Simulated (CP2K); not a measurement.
# SiH4O4 (orthosilicic acid): BLYP-D3(BJ)/DZVP-MOLOPT-SR-GTH (core potential)

Aim: the vertical singlet–triplet gap of SiH4O4 (orthosilicic acid) at BLYP-D3(BJ)/DZVP-MOLOPT-SR-GTH (core potential), from 2 runs. 

The calculation is run with CP2K 2026.2.

1 further run of the same task is left out (set aside as unsound or not needed).

## Step 1: The molecule

SiH4O4 has 9 atoms, charge 0, and is taken as a singlet. As SMILES, `O[Si](O)(O)O`. Geometry: relaxed at PBE0-D4/def2-TZVP. This is one conformer, not always the lowest.

Bond lengths: O1–Si2 1.631 Å, Si2–O3 1.631 Å, Si2–O4 1.631 Å, Si2–O5 1.631 Å, O1–H6 0.958 Å, O3–H7 0.958 Å, O4–H8 0.958 Å, O5–H9 0.958 Å. Angles: O1–Si2–O3 106.4°, O1–Si2–O4 115.8°, O1–Si2–O5 106.4°, O3–Si2–O4 106.4°, O3–Si2–O5 115.8°, O4–Si2–O5 106.4°, Si2–O1–H6 116.6°, Si2–O3–H7 116.6°, Si2–O4–H8 116.6°, Si2–O5–H9 116.6°.

## Step 2: The energy at BLYP-D3(BJ)/DZVP-MOLOPT-SR-GTH (core potential)

gas.inp reads:

```
&GLOBAL
   PROJECT gas
   RUN_TYPE ENERGY
   PRINT_LEVEL MEDIUM
&END GLOBAL
&FORCE_EVAL
   METHOD Quickstep
   &DFT
      BASIS_SET_FILE_NAME BASIS_MOLOPT
      POTENTIAL_FILE_NAME GTH_POTENTIALS
      CHARGE 0
      MULTIPLICITY 1
      &QS
         METHOD GPW
         EPS_DEFAULT 1.0E-10
      &END QS
      &MGRID
         CUTOFF 400
         REL_CUTOFF 50
         NGRIDS 4
      &END MGRID
      &POISSON
         PERIODIC NONE
         POISSON_SOLVER MULTIPOLE
      &END POISSON
      &SCF
         SCF_GUESS ATOMIC
         EPS_SCF 1.0E-06
         MAX_SCF 50
         &OT ON
            MINIMIZER DIIS
            PRECONDITIONER FULL_ALL
         &END OT
         &OUTER_SCF
            EPS_SCF 1.0E-06
            MAX_SCF 10
         &END OUTER_SCF
      &END SCF
      &XC
         &XC_FUNCTIONAL BLYP
         &END XC_FUNCTIONAL
         &VDW_POTENTIAL
            POTENTIAL_TYPE PAIR_POTENTIAL
            &PAIR_POTENTIAL
               TYPE DFTD3(BJ)
               PARAMETER_FILE_NAME dftd3.dat
               REFERENCE_FUNCTIONAL BLYP
               R_CUTOFF 15
            &END PAIR_POTENTIAL
         &END VDW_POTENTIAL
      &END XC
      &PRINT
         &MOMENTS
            PERIODIC F
            REFERENCE COM
            MAX_MOMENT 1
         &END MOMENTS
         &MO_CUBES
            NLUMO 3
            NHOMO -1
            WRITE_CUBE F
         &END MO_CUBES
         &HIRSHFELD OFF
         &END HIRSHFELD
      &END PRINT
   &END DFT
   &SUBSYS
      &CELL
         ABC [angstrom] 10.2 10.4 10.6
         PERIODIC NONE
      &END CELL
      &COORD
         O     -0.969050     0.776350    -1.057560
         Si     0.000010     0.000030    -0.000040
         O      1.527610     0.433680    -0.372150
         O     -0.043140    -1.629280    -0.059900
         O     -0.515400     0.419370     1.489460
         H     -0.639460     0.869750    -1.952330
         H      2.226280    -0.135170    -0.046190
         H     -0.768040    -2.056130     0.398680
         H     -0.818790     1.321420     1.600040
      &END COORD
      &TOPOLOGY
         &CENTER_COORDINATES
         &END CENTER_COORDINATES
      &END TOPOLOGY
      &KIND O
         BASIS_SET DZVP-MOLOPT-SR-GTH-q6
         POTENTIAL GTH-BLYP-q6
      &END KIND
      &KIND Si
         BASIS_SET DZVP-MOLOPT-SR-GTH-q4
         POTENTIAL GTH-BLYP-q4
      &END KIND
      &KIND H
         BASIS_SET DZVP-MOLOPT-SR-GTH-q1
         POTENTIAL GTH-BLYP-q1
      &END KIND
   &END SUBSYS
&END FORCE_EVAL
```

The run is started by

```console
$ OMP_NUM_THREADS=1 cp2k.psmp -i gas.inp > gas.out 2>&1
```

Log:

```text
CP2K| version string:                                       CP2K version 2026.2
[...]
 GLOBAL| Method name                                                        CP2K
[...]
 GLOBAL| Run type                                                         ENERGY
[...]
 DFT| Spin restricted Kohn-Sham (RKS) calculation                            RKS
 DFT| Multiplicity                                                             1
[...]
 DFT| Charge                                                                   0
[...]
 FUNCTIONAL| BECKE88:
 FUNCTIONAL| LYP:
[...]
 QS| Method:                                                                 GPW
[...]
 QS| Density cutoff [a.u.]:                                                200.0
[...]
 QS| Relative density cutoff [a.u.]:                                        25.0
[...]
                             - Atoms:                                          9
[...]
                             - Spherical basis functions:                     85
[...]
 Number of electrons:                                                         32
[...]
     1 OT DIIS     0.15E+00    2.0     0.17483664       -67.9343666307 -6.79E+01
[...]
    26 OT DIIS     0.15E+00    1.9     0.00000064       -70.5416110913 -3.68E-11
  *** SCF run converged in    26 steps ***
[...]
  Overlap energy of the core charge distribution:               0.00000014790390
  Self energy of the core charge distribution:               -182.77856144981291
  Core Hamiltonian energy:                                     52.52801105351249
  Hartree energy:                                              76.55505570504998
  Exchange-correlation energy:                                -16.83375518340104
  Dispersion energy:                                           -0.01236136456035
  Total energy:                                               -70.54161109130791
[...]
                     Mulliken Population Analysis
 #  Atom  Element  Kind  Atomic population                           Net charge
       1     O        1          6.373472                             -0.373472
       2     Si       2          3.111669                              0.888331
       3     O        1          6.372736                             -0.372736
       4     O        1          6.372420                             -0.372420
       5     O        1          6.373440                             -0.373440
       6     H        3          0.848880                              0.151120
       7     H        3          0.848931                              0.151069
       8     H        3          0.849225                              0.150775
       9     H        3          0.849226                              0.150774
 # Total charge                             32.000000                 -0.000000
[...]
  Dipole moment [Debye]
    X=  0.7520451E-02 Y= -0.2516523E-02 Z= -0.2503444E-02  Total=      0.0083161
[...]
 HOMO - LUMO gap [eV] :    9.394982
 ENERGY| Total FORCE_EVAL ( QS ) energy [hartree]            -70.541611091307914
[...]
```

Run time: 61 s. Hardware: 1 thread of Intel Xeon at 2.70GHz, shared host; peak memory 0.89 GiB.

## Step 3: The triplet at the same level

molecule.inp reads:

```
&GLOBAL
 PROJECT_NAME molecule
 RUN_TYPE ENERGY
 PRINT_LEVEL MEDIUM
&END GLOBAL

&FORCE_EVAL
 METHOD QS
 &DFT
  BASIS_SET_FILE_NAME BASIS_MOLOPT
  POTENTIAL_FILE_NAME GTH_POTENTIALS
  CHARGE 0
  MULTIPLICITY 3
  LSD T
  &QS
   METHOD GPW
   EPS_DEFAULT 1.0E-10
  &END QS
  &MGRID
   CUTOFF 400
   REL_CUTOFF 50
   NGRIDS 4
  &END MGRID
  &POISSON
   PERIODIC NONE
   POISSON_SOLVER MULTIPOLE
  &END POISSON
  &SCF
   SCF_GUESS ATOMIC
   EPS_SCF 1.0E-05
   MAX_SCF 40
   &OT ON
    MINIMIZER DIIS
    PRECONDITIONER FULL_ALL
   &END OT
   &OUTER_SCF
    EPS_SCF 1.0E-05
    MAX_SCF 2
   &END OUTER_SCF
  &END SCF
  &XC
   &XC_FUNCTIONAL BLYP
   &END XC_FUNCTIONAL
   &VDW_POTENTIAL
    POTENTIAL_TYPE PAIR_POTENTIAL
    &PAIR_POTENTIAL
     TYPE DFTD3(BJ)
     PARAMETER_FILE_NAME dftd3.dat
     REFERENCE_FUNCTIONAL BLYP
     R_CUTOFF 15
    &END PAIR_POTENTIAL
   &END VDW_POTENTIAL
  &END XC
  &PRINT
   &MOMENTS
    PERIODIC F
    REFERENCE COM
    MAX_MOMENT 1
   &END MOMENTS
   &MO_CUBES
    NLUMO 2
    NHOMO -1
    WRITE_CUBE F
   &END MO_CUBES
   &HIRSHFELD OFF
   &END HIRSHFELD
  &END PRINT
 &END DFT
 &SUBSYS
  &CELL
   ABC [angstrom] 10.2 10.4 10.6
   PERIODIC NONE
  &END CELL
  &COORD
   O     -0.969050     0.776350    -1.057560
   Si     0.000010     0.000030    -0.000040
   O      1.527610     0.433680    -0.372150
   O     -0.043140    -1.629280    -0.059900
   O     -0.515400     0.419370     1.489460
   H     -0.639460     0.869750    -1.952330
   H      2.226280    -0.135170    -0.046190
   H     -0.768040    -2.056130     0.398680
   H     -0.818790     1.321420     1.600040
  &END COORD
  &TOPOLOGY
   &CENTER_COORDINATES
   &END CENTER_COORDINATES
  &END TOPOLOGY
  &KIND O
   BASIS_SET DZVP-MOLOPT-SR-GTH-q6
   POTENTIAL GTH-BLYP-q6
  &END KIND
  &KIND Si
   BASIS_SET DZVP-MOLOPT-SR-GTH-q4
   POTENTIAL GTH-BLYP-q4
  &END KIND
  &KIND H
   BASIS_SET DZVP-MOLOPT-SR-GTH-q1
   POTENTIAL GTH-BLYP-q1
  &END KIND
 &END SUBSYS
&END FORCE_EVAL
```

The run is started by

```console
$ OMP_NUM_THREADS=1 cp2k.psmp -i molecule.inp -o molecule.out
```

Log:

```text
CP2K| version string:                                       CP2K version 2026.2
[...]
 GLOBAL| Method name                                                        CP2K
[...]
 GLOBAL| Run type                                                         ENERGY
[...]
 DFT| Spin unrestricted (spin-polarized) Kohn-Sham calculation               UKS
 DFT| Multiplicity                                                             3
[...]
 DFT| Charge                                                                   0
[...]
 FUNCTIONAL| BECKE88:
 FUNCTIONAL| LYP:
[...]
 QS| Method:                                                                 GPW
[...]
 QS| Density cutoff [a.u.]:                                                200.0
[...]
 QS| Relative density cutoff [a.u.]:                                        25.0
[...]
                             - Atoms:                                          9
[...]
                             - Spherical basis functions:                     85
[...]
 Number of electrons:                                                         17
[...]
     1 OT DIIS     0.15E+00    3.5     0.08037845       -67.9602402934 -6.80E+01
[...]
    37 OT DIIS     0.15E+00   11.9     0.00000882       -70.2042840466 -1.25E-07
  *** SCF run converged in    37 steps ***
[...]
  Overlap energy of the core charge distribution:               0.00000014790390
  Self energy of the core charge distribution:               -182.77856144981291
  Core Hamiltonian energy:                                     52.81599510778100
  Hartree energy:                                              76.53289885197252
  Exchange-correlation energy:                                -16.76225533986502
  Dispersion energy:                                           -0.01236136456035
  Total energy:                                               -70.20428404658087
[...]
                     Mulliken Population Analysis
 #  Atom  Element  Kind  Atomic population (alpha,beta) Net charge  Spin moment
       1     O        1         3.212274     3.119357    -0.331630     0.092917
       2     Si       2         2.111814     1.469580     0.418607     0.642234
       3     O        1         3.312976     2.842506    -0.155482     0.470470
       4     O        1         3.212142     3.118223    -0.330365     0.093920
       5     O        1         3.314375     2.839578    -0.153953     0.474798
       6     H        3         0.422567     0.424302     0.153132    -0.001735
       7     H        3         0.494992     0.381326     0.123681     0.113666
       8     H        3         0.422471     0.424380     0.153150    -0.001909
       9     H        3         0.496390     0.380749     0.122862     0.115641
 # Total charge and spin       17.000000    15.000000    -0.000000     2.000000
[...]
  Dipole moment [Debye]
    X= -0.8863144E+00 Y= -0.7907735E+00 Z= -0.1004568E+01  Total=      1.5556455
[...]
 HOMO - LUMO gap [eV] :    0.067587
 ENERGY| Total FORCE_EVAL ( QS ) energy [hartree]            -70.204284046580867
[...]
```

Wall time 8.2 min (1 thread of Intel Xeon at 2.70GHz, shared host); peak memory 1.1 GiB.

## Step 4: Results

At BLYP-D3(BJ)/DZVP-MOLOPT-SR-GTH (core potential):

```
                                        quantity          value
                           singlet: total energy   -70.54161 Eh
                          singlet: dipole moment         0.01 D
                            singlet: HOMO energy       -7.39 eV
                            singlet: LUMO energy        2.01 eV
                          singlet: HOMO–LUMO gap        9.39 eV
                      singlet: dispersion energy  -32.45 kJ/mol
                           triplet: total energy   -70.20428 Eh
                          triplet: dipole moment         1.56 D
                      triplet: dispersion energy  -32.45 kJ/mol
                                   triplet: ⟨S²⟩          2.005
vertical energy of the triplet above the singlet       9.179 eV
```

In words: At this shape the triplet lies 9.18 eV (212 kcal/mol) above the singlet.
